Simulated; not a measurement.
# BrNa: a test of scalar relativity

With the Python package of the program (0.2.0).

At the Python prompt:
```pycon
>>> import warnings
>>> import dft
>>> import numpy as np
>>> warnings.simplefilter("ignore", dft.DeckWarning)
>>> geometry_ang = [
...     ("Na", [1.1339, -0.428, 0.5656]),
...     ("Br", [-1.1045, 0.3678, -0.5616]),
... ]
>>> brna = dft.Crystal.molecule()
>>> for symbol, xyz in geometry_ang:
...     brna = brna.atom(symbol, xyz)
...
>>> model = brna.calculation().functional("b3lyp").forces()
>>> sets = {"none": "cc-pVTZ", "scalar": "cc-pVTZ-DK"}
>>> found = {kind: model.basis(gaussian=basis).pseudopotentials(relativity=kind).run(threads=1, pin="off").report for kind, basis in sets.items()}
>>> for kind, each in found.items():
...     dipole = 4.803205 * np.linalg.norm(each["charge_distribution"]["dipole_moment_e_ang"])
...     print(f"{kind:7s} E = {each['free_energy_ev']:.4f} eV  dipole {dipole:.3f} D  largest force component {np.abs(each['forces_ev_ang']).max():.4f} eV/A")
...
none    E = -74467.1438 eV  dipole 9.194 D  largest force component 0.4056 eV/A
scalar  E = -75346.0468 eV  dipole 9.149 D  largest force component 0.4212 eV/A
>>> print(f"relativity lowers the total energy by {found['none']['free_energy_ev'] - found['scalar']['free_energy_ev']:.3f} eV")
relativity lowers the total energy by 878.903 eV
```

The total moves by -878.9 eV, nearly all in the cores, and the dipole from 9.19 to 9.15 D.

Notes:
- Total energies depend on the basis set; only differences at equal settings carry meaning.
- The geometry is a force-field or estimated start, not a minimum of this method. The basis set changes with the Hamiltonian (a set recontracted for scalar relativity), and most of the change in the total lies in the cores.
- b3lyp holds the VWN-RPA fit, as in Gaussian; the form of ORCA and Turbomole is b3lyp5.
- Finished in 8.5 s on 1 thread of Arm Neoverse N1 (shared host), peak memory 0.21 GiB.
